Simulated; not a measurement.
# Hf2Ni: the cost of one run

Computed with an electronic-structure code (DFT PBE, scalar-relativistic, plane waves, PAW, unless a step's input says otherwise).

## (1) The starting structure

Symmetry: I4/mcm, No. 140, tetragonal system. The conventional cell has a = 6.405 Å, b = 6.405 Å, c = 5.252 Å, α = 90.00°, β = 90.00°, γ = 90.00°. Around Hf (site symmetry m2m) lie 4 Ni at 2.73 Å and 3 Hf at 2.95 to 3.06 Å. Ni (site symmetry 422) has 2 Ni at 2.63 Å and 8 Hf at 2.73 Å as nearest neighbours.

Coordinates:

```xyz
6
Lattice="-3.2025 3.2025 2.6260 3.2025 -3.2025 2.6260 3.2025 3.2025 -2.6260" Properties=species:S:1:pos:R:3 pbc="T T T"
Hf    1.0440    4.2465    0.0000
Hf    2.1585    1.0440    0.0000
Hf    2.1585   -1.0440    2.6260
Hf    1.0440    2.1585    2.6260
Ni    0.0000    0.0000    1.3130
Ni    0.0000    0.0000    3.9390
```

The structure comes from the Crystallography Open Database.

(A quick probe on a coarse mesh, which set the mesh and smearing, is not shown.)

## (3) Relaxing cell and atoms

File input.yaml:

```yaml
crystal:
  lattice:
    - [-3.2025, 3.2025, 2.626]
    - [3.2025, -3.2025, 2.626]
    - [3.2025, 3.2025, -2.626]
  atoms:
    - { symbol: Hf, position: [0.663, 0.163, 0.826] }
    - { symbol: Hf, position: [0.163, 0.337, 0.5] }
    - { symbol: Hf, position: [0.337, 0.837, 0.174] }
    - { symbol: Hf, position: [0.837, 0.663, 0.5] }
    - { symbol: Ni, position: [0.25, 0.25, 0.0] }
    - { symbol: Ni, position: [0.75, 0.75, 0.0] }
basis:
  ecutwfc: 420
kpoints:
  mp_grid: { grid: [10, 10, 10] }
hamiltonian:
  xc: pbe
scf:
  occupations: { method: gaussian, width: 0.1 }
output:
  forces: true
  stress: true
  eigenvalues: true
  write_density: true
  write_potential: true
  elf: true
  volumetric_format: npy
relax:
  adjacent_minimum: "off"
  f_tol: 0.01
  max_steps: 80
  cell: { stress_tol: 0.05 }
```

Started as:

```
> dft run input.yaml --threads 2 --pin off --max-ram 5120MiB --backend cpu --events-out ev --progress --plain --runs-dir out
```

What time and memory should one allow on 2 threads of Arm Neoverse V1, shared host?

About 3.6 min, with a peak of 0.91 GiB.
